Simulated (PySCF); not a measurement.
# C3H9ClGe: core binding energies at several levels of theory, part 2 of 3

PySCF 2.14.0. Atoms count from 0.

## (6) Core holes by ΔSCF: PBE, X2C

The job: settings as JSON, then the geometry in Å.

```
{"job": {"kind": "xps", "xc": "PBE"}, "charge": 0, "multiplicity": 1}
C      1.692781    -0.925903    -0.600584
C      1.137644    -0.524145     0.753104
C      1.612354     0.849941     1.187071
Cl     1.728629    -1.735823     1.985060
Ge    -0.838189    -0.674661     0.808497
H      1.342287    -0.223351    -1.374467
H      1.375873    -1.939672    -0.884686
H      2.794587    -0.903071    -0.588535
H      1.277255     1.610013     0.462339
H      1.222499     1.121297     2.178703
H      2.713208     0.880641     1.231837
H     -1.242296    -2.115731     0.461233
H     -1.334421    -0.297301     2.213137
H     -1.445012     0.295011    -0.229967
```

Method: delta-SCF UKS PBE, pcX-2 on the ionised atom, pcseg-1 elsewhere, spin-free X2C.

Output:

```text
ground state, core basis on atom 0 (C), 163 functions
  cycle   1  E = -2674.47485516  |g| = 4.58e-01
  cycle   2  E = -2674.41700099  |g| = 6.49e-01
  cycle   3  E = -2674.53090364  |g| = 6.68e-02
  cycle   4  E = -2674.53156593  |g| = 4.65e-02
  cycle   5  E = -2674.53213501  |g| = 6.91e-03
  cycle   6  E = -2674.53214775  |g| = 1.71e-03
  cycle   7  E = -2674.53214899  |g| = 5.13e-04
  cycle   8  E = -2674.53214805  |g| = 1.08e-04
  E(ground) = -2674.53624222 Eh
hole in C 1s of atom 0
  cycle   1  E = -2663.31415035  |g| = 1.52e+00
  cycle   2  E = -2662.21586041  |g| = 2.09e+00
  cycle   3  E = -2663.78294192  |g| = 4.19e-01
  cycle   4  E = -2663.80345066  |g| = 3.61e-01
  cycle   5  E = -2663.86918493  |g| = 6.54e-02
  cycle   6  E = -2663.87093914  |g| = 2.29e-02
  cycle   7  E = -2663.87124572  |g| = 3.66e-03
  cycle   8  E = -2663.87125240  |g| = 1.27e-03
  cycle   9  E = -2663.87125281  |g| = 3.32e-04
  E(ion) = -2663.87534884 Eh   <S^2> = 0.7606   hole on atom = 1.000   binding energy = 290.098 eV
ground state, core basis on atom 1 (C), 163 functions
  cycle   1  E = -2674.53496984  |g| = 7.47e-02
  cycle   2  E = -2674.53443640  |g| = 5.19e-02
  cycle   3  E = -2674.53432909  |g| = 5.58e-02
  cycle   4  E = -2674.53511933  |g| = 4.35e-03
  cycle   5  E = -2674.53512353  |g| = 4.63e-04
  E(ground) = -2674.53918963 Eh
hole in C 1s of atom 1
  cycle   1  E = -2663.25278963  |g| = 1.54e+00
  cycle   2  E = -2661.10584406  |g| = 2.64e+00
  cycle   3  E = -2663.72651176  |g| = 4.84e-01
  cycle   4  E = -2663.79064016  |g| = 3.01e-01
  cycle   5  E = -2663.83912144  |g| = 7.06e-02
  cycle   6  E = -2663.84218284  |g| = 1.51e-02
  cycle   7  E = -2663.84229052  |g| = 4.70e-03
  cycle   8  E = -2663.84230507  |g| = 1.32e-03
  cycle   9  E = -2663.84230606  |g| = 4.66e-04
  E(ion) = -2663.84641277 Eh   <S^2> = 0.7664   hole on atom = 1.000   binding energy = 290.965 eV
ground state, core basis on atom 3 (Cl), 174 functions
  cycle   1  E = -2674.72030035  |g| = 4.15e-01
  cycle   2  E = -2674.72010210  |g| = 6.63e-02
  cycle   3  E = -2674.71875071  |g| = 9.17e-02
  cycle   4  E = -2674.72056091  |g| = 2.40e-02
  cycle   5  E = -2674.72069673  |g| = 4.37e-03
  cycle   6  E = -2674.72070802  |g| = 6.73e-04
  cycle   7  E = -2674.72070660  |g| = 1.11e-04
  E(ground) = -2674.72452407 Eh
hole in Cl 1s of atom 3
  cycle   1  E = -2569.69006971  |g| = 5.56e+00
  cycle   2  E = -2569.71743542  |g| = 2.49e+00
  cycle   3  E = -2570.22521793  |g| = 1.18e+00
  cycle   4  E = -2570.88611652  |g| = 3.45e-01
  cycle   5  E = -2570.94137364  |g| = 1.80e-01
  cycle   6  E = -2570.95527960  |g| = 5.18e-02
  cycle   7  E = -2570.95651679  |g| = 1.92e-02
  cycle   8  E = -2570.95672462  |g| = 3.55e-03
  cycle   9  E = -2570.95673129  |g| = 4.68e-04
  E(ion) = -2570.96061904 Eh   <S^2> = 0.7510   hole on atom = 1.000   binding energy = 2823.560 eV
hole in Cl 2p of atom 3
  cycle   1  E = -2666.70728194  |g| = 1.67e+00
  cycle   2  E = -2666.37663836  |g| = 1.53e+00
  cycle   3  E = -2667.07488751  |g| = 4.11e-01
  cycle   4  E = -2667.16201314  |g| = 2.01e-01
  cycle   5  E = -2667.17776208  |g| = 9.44e-02
  cycle   6  E = -2667.18221885  |g| = 1.81e-02
  cycle   7  E = -2667.18240262  |g| = 4.31e-03
  cycle   8  E = -2667.18241068  |g| = 1.10e-03
  cycle   9  E = -2667.18241176  |g| = 1.97e-04
  E(ion) = -2667.18625932 Eh   <S^2> = 0.7520   hole on atom = 1.001   binding energy = 205.127 eV
  2p3/2 = 204.384 eV   2p1/2 = 206.055 eV
```

Wall time 17 s (1 thread of Arm Neoverse V2, shared host); peak memory 0.61 GiB.

The holes in one table. −ε is the ground-state orbital energy:

```
       hole  stands for                                       environment  ΔSCF (eV; 2p as the shell's mean)  −ε (eV)   ⟨S²⟩
  C1s on C0      C0, C2                                     methyl carbon                             290.10    269.4  0.761
  C1s on C1          C1  fully substituted sp3 carbon bonded to Cl and Ge                             290.97    271.1  0.766
Cl1s on Cl3         Cl3                              chlorine bonded to C                            2823.56   2748.1  0.751
Cl2p on Cl3         Cl3                              chlorine bonded to C                             204.94    189.8  0.752
```

Each hole run stands for the others of its class of like atoms.

With the spin-orbit splitting: Cl3 2p3/2 204.38, 2p1/2 206.05 eV. The table gives each 2p level as the mean over the whole 2p shell (two parts 2p3/2, one part 2p1/2), which differs a little from the single hole in the log.

## (7) X-ray photoelectron lines: HF, X2C

Same as in step 6 but for these lines:

```diff
@@ -1,2 +1,2 @@
-{"job": {"kind": "xps", "xc": "PBE"}, "charge": 0, "multiplicity": 1}
+{"job": {"kind": "xps", "xc": "HF"}, "charge": 0, "multiplicity": 1}
 C      1.692781    -0.925903    -0.600584
```

Method: delta-SCF UKS HF, pcX-2 on the ionised atom, pcseg-1 elsewhere, spin-free X2C.

Output:

```text
ground state, core basis on atom 0 (C), 163 functions
  cycle   1  E = -2671.82666683  |g| = 4.71e-01
  cycle   2  E = -2671.88906197  |g| = 2.81e-01
  cycle   3  E = -2671.90893645  |g| = 5.86e-02
  cycle   4  E = -2671.91047838  |g| = 9.97e-03
  cycle   5  E = -2671.91051764  |g| = 2.76e-03
  cycle   6  E = -2671.91052242  |g| = 9.03e-04
  cycle   7  E = -2671.91052306  |g| = 2.90e-04
  E(ground) = -2671.91052306 Eh
hole in C 1s of atom 0
  cycle   1  E = -2660.66544109  |g| = 1.49e+00
  cycle   2  E = -2661.02084409  |g| = 7.62e-01
  cycle   3  E = -2661.21410390  |g| = 1.07e-01
  cycle   4  E = -2661.21902250  |g| = 2.37e-02
  cycle   5  E = -2661.21956963  |g| = 1.55e-02
  cycle   6  E = -2661.21997484  |g| = 8.75e-03
  cycle   7  E = -2661.22015823  |g| = 3.02e-03
  cycle   8  E = -2661.22017716  |g| = 9.02e-04
  cycle   9  E = -2661.22017870  |g| = 3.49e-04
  E(ion) = -2661.22017870 Eh   <S^2> = 0.7864   hole on atom = 1.000   binding energy = 290.899 eV
ground state, core basis on atom 1 (C), 163 functions
  cycle   1  E = -2671.91883187  |g| = 3.33e-02
  cycle   2  E = -2671.91899581  |g| = 8.63e-03
  cycle   3  E = -2671.91901103  |g| = 4.56e-03
  cycle   4  E = -2671.91901640  |g| = 4.63e-04
  E(ground) = -2671.91901640 Eh
hole in C 1s of atom 1
  cycle   1  E = -2660.61059102  |g| = 1.51e+00
  cycle   2  E = -2660.79386568  |g| = 1.06e+00
  cycle   3  E = -2661.18937866  |g| = 1.63e-01
  cycle   4  E = -2661.20210271  |g| = 3.24e-02
  cycle   5  E = -2661.20321214  |g| = 1.83e-02
  cycle   6  E = -2661.20403238  |g| = 1.27e-02
  cycle   7  E = -2661.20472709  |g| = 7.20e-03
  cycle   8  E = -2661.20498936  |g| = 4.01e-03
  cycle   9  E = -2661.20506973  |g| = 2.10e-03
  cycle  10  E = -2661.20509122  |g| = 6.13e-04
  cycle  11  E = -2661.20509236  |g| = 2.15e-04
  E(ion) = -2661.20509236 Eh   <S^2> = 0.8474   hole on atom = 1.000   binding energy = 291.541 eV
ground state, core basis on atom 3 (Cl), 174 functions
  cycle   1  E = -2672.09517085  |g| = 1.17e-01
  cycle   2  E = -2672.09540625  |g| = 1.46e-02
  cycle   3  E = -2672.09543019  |g| = 6.68e-03
  cycle   4  E = -2672.09544054  |g| = 1.56e-03
  cycle   5  E = -2672.09544148  |g| = 5.03e-04
  cycle   6  E = -2672.09544168  |g| = 1.38e-04
  E(ground) = -2672.09544168 Eh
hole in Cl 1s of atom 3
  cycle   1  E = -2566.90280490  |g| = 5.42e+00
  cycle   2  E = -2568.00199649  |g| = 1.16e+00
  cycle   3  E = -2568.13011862  |g| = 1.20e-01
  cycle   4  E = -2568.13373167  |g| = 2.39e-02
  cycle   5  E = -2568.13400606  |g| = 6.63e-03
  cycle   6  E = -2568.13404639  |g| = 2.75e-03
  cycle   7  E = -2568.13405553  |g| = 9.88e-04
  cycle   8  E = -2568.13405703  |g| = 4.00e-04
  E(ion) = -2568.13405703 Eh   <S^2> = 0.7529   hole on atom = 1.000   binding energy = 2828.933 eV
hole in Cl 2p of atom 3
  cycle   1  E = -2664.08458203  |g| = 1.63e+00
  cycle   2  E = -2664.49004531  |g| = 5.76e-01
  cycle   3  E = -2664.54656422  |g| = 3.71e-02
  cycle   4  E = -2664.54754348  |g| = 1.62e-02
  cycle   5  E = -2664.54777601  |g| = 7.54e-03
  cycle   6  E = -2664.54786429  |g| = 3.48e-03
  cycle   7  E = -2664.54788498  |g| = 1.67e-03
  cycle   8  E = -2664.54789120  |g| = 7.13e-04
  cycle   9  E = -2664.54789252  |g| = 2.56e-04
  E(ion) = -2664.54789252 Eh   <S^2> = 0.7633   hole on atom = 1.001   binding energy = 205.379 eV
  2p3/2 = 204.820 eV   2p1/2 = 206.426 eV
```

Wall time 25 s (1 thread of Arm Neoverse V2, shared host); peak memory 0.68 GiB.

The holes in one table. −ε is the ground-state orbital energy:

```
       hole  stands for                                       environment  ΔSCF (eV; 2p as the shell's mean)  −ε (eV)   ⟨S²⟩
  C1s on C0      C0, C2                                     methyl carbon                             290.90    306.0  0.786
  C1s on C1          C1  fully substituted sp3 carbon bonded to Cl and Ge                             291.54    307.7  0.847
Cl1s on Cl3         Cl3                              chlorine bonded to C                            2828.93   2862.4  0.753
Cl2p on Cl3         Cl3                              chlorine bonded to C                             205.36    218.0  0.763
```

Each hole run stands for the others of its class of like atoms.

With the spin-orbit splitting: Cl3 2p3/2 204.82, 2p1/2 206.43 eV. The table gives each 2p level as the mean over the whole 2p shell (two parts 2p3/2, one part 2p1/2), which differs a little from the single hole in the log.

## (8) Core holes by ΔSCF: SCAN, X2C

Same as in step 7 but for these lines:

```diff
@@ -1,2 +1,2 @@
-{"job": {"kind": "xps", "xc": "HF"}, "charge": 0, "multiplicity": 1}
+{"job": {"kind": "xps", "basis": "pcX-1"}, "charge": 0, "multiplicity": 1}
 C      1.692781    -0.925903    -0.600584
```

Method: delta-SCF UKS SCAN, pcX-1 on the ionised atom, pcseg-1 elsewhere, spin-free X2C.

Output:

```text
ground state, core basis on atom 0 (C), 142 functions
  cycle   1  E = -2675.08710013  |g| = 4.15e-01
  cycle   2  E = -2675.06797275  |g| = 4.88e-01
  cycle   3  E = -2675.13303010  |g| = 4.63e-02
  cycle   4  E = -2675.13329709  |g| = 3.52e-02
  cycle   5  E = -2675.13362730  |g| = 7.42e-03
  cycle   6  E = -2675.13363693  |g| = 1.70e-03
  cycle   7  E = -2675.13363868  |g| = 5.16e-04
  cycle   8  E = -2675.13363929  |g| = 1.22e-04
  E(ground) = -2675.27443814 Eh
hole in C 1s of atom 0
  cycle   1  E = -2663.88175158  |g| = 1.50e+00
  cycle   2  E = -2663.19994597  |g| = 1.80e+00
  cycle   3  E = -2664.37491633  |g| = 3.79e-01
  cycle   4  E = -2664.40988289  |g| = 2.46e-01
  cycle   5  E = -2664.44091679  |g| = 5.49e-02
  cycle   6  E = -2664.44222628  |g| = 1.71e-02
  cycle   7  E = -2664.44240834  |g| = 3.29e-03
  cycle   8  E = -2664.44241641  |g| = 1.58e-03
  cycle   9  E = -2664.44242064  |g| = 7.69e-04
  cycle  10  E = -2664.44242075  |g| = 2.97e-04
  E(ion) = -2664.58137252 Eh   <S^2> = 0.7678   hole on atom = 1.000   binding energy = 290.973 eV
ground state, core basis on atom 1 (C), 142 functions
  cycle   1  E = -2675.13415958  |g| = 4.58e-02
  cycle   2  E = -2675.13373140  |g| = 6.01e-02
  cycle   3  E = -2675.13460013  |g| = 8.96e-03
  cycle   4  E = -2675.13461405  |g| = 5.27e-03
  cycle   5  E = -2675.13461853  |g| = 7.43e-04
  cycle   6  E = -2675.13461886  |g| = 1.14e-04
  E(ground) = -2675.27472653 Eh
hole in C 1s of atom 1
  cycle   1  E = -2663.81837441  |g| = 1.52e+00
  cycle   2  E = -2662.24196687  |g| = 2.33e+00
  cycle   3  E = -2664.29460753  |g| = 4.92e-01
  cycle   4  E = -2664.38450440  |g| = 2.20e-01
  cycle   5  E = -2664.41069456  |g| = 6.01e-02
  cycle   6  E = -2664.41283221  |g| = 1.32e-02
  cycle   7  E = -2664.41293103  |g| = 4.79e-03
  cycle   8  E = -2664.41295948  |g| = 2.14e-03
  cycle   9  E = -2664.41296735  |g| = 1.20e-03
  cycle  10  E = -2664.41296935  |g| = 4.15e-04
  E(ion) = -2664.54954486 Eh   <S^2> = 0.7832   hole on atom = 1.000   binding energy = 291.847 eV
ground state, core basis on atom 3 (Cl), 154 functions
  cycle   1  E = -2675.31245688  |g| = 3.16e-01
  cycle   2  E = -2675.31238686  |g| = 4.84e-02
  cycle   3  E = -2675.31179913  |g| = 6.08e-02
  cycle   4  E = -2675.31272607  |g| = 1.37e-02
  cycle   5  E = -2675.31276687  |g| = 3.37e-03
  cycle   6  E = -2675.31276808  |g| = 2.43e-04
  E(ground) = -2675.43973859 Eh
hole in Cl 1s of atom 3
  cycle   1  E = -2570.12663502  |g| = 5.47e+00
  cycle   2  E = -2570.63548956  |g| = 2.13e+00
  cycle   3  E = -2571.09299826  |g| = 7.63e-01
  cycle   4  E = -2571.34567039  |g| = 2.34e-01
  cycle   5  E = -2571.37455845  |g| = 8.15e-02
  cycle   6  E = -2571.37714940  |g| = 3.49e-02
  cycle   7  E = -2571.37762691  |g| = 1.54e-02
  cycle   8  E = -2571.37775797  |g| = 3.52e-03
  cycle   9  E = -2571.37776517  |g| = 8.08e-04
  cycle  10  E = -2571.37776461  |g| = 1.86e-04
  E(ion) = -2571.51284026 Eh   <S^2> = 0.7524   hole on atom = 1.000   binding energy = 2827.995 eV
hole in Cl 2p of atom 3
  cycle   1  E = -2667.26062986  |g| = 1.70e+00
  cycle   2  E = -2667.26868445  |g| = 1.25e+00
  cycle   3  E = -2667.68345625  |g| = 2.77e-01
  cycle   4  E = -2667.72187284  |g| = 1.27e-01
  cycle   5  E = -2667.72934216  |g| = 4.87e-02
  cycle   6  E = -2667.73049513  |g| = 1.14e-02
  cycle   7  E = -2667.73056425  |g| = 3.21e-03
  cycle   8  E = -2667.73056904  |g| = 8.27e-04
  cycle   9  E = -2667.73057046  |g| = 1.60e-04
  E(ion) = -2667.86600501 Eh   <S^2> = 0.7518   hole on atom = 1.001   binding energy = 206.092 eV
  2p3/2 = 205.485 eV   2p1/2 = 207.128 eV
```

Wall time 24 s (1 thread of Arm Neoverse V2, shared host); peak memory 0.48 GiB.

Binding energies by hole, beside the orbital energy of the ground state; the difference holds orbital relaxation and, for a density functional, its self-interaction error:

```
       hole  stands for                                       environment  ΔSCF (eV; 2p as the shell's mean)  −ε (eV)   ⟨S²⟩
  C1s on C0      C0, C2                                     methyl carbon                             290.97    273.8  0.768
  C1s on C1          C1  fully substituted sp3 carbon bonded to Cl and Ge                             291.85    275.5  0.783
Cl1s on Cl3         Cl3                              chlorine bonded to C                            2827.99   2763.3  0.752
Cl2p on Cl3         Cl3                              chlorine bonded to C                             206.03    193.1  0.752
```

Each hole run stands for the others of its class of like atoms.

With the spin-orbit splitting: Cl3 2p3/2 205.48, 2p1/2 207.13 eV. The table gives each 2p level as the mean over the whole 2p shell (two parts 2p3/2, one part 2p1/2), which differs a little from the single hole in the log.

(Part 2 of 3 ends here.)
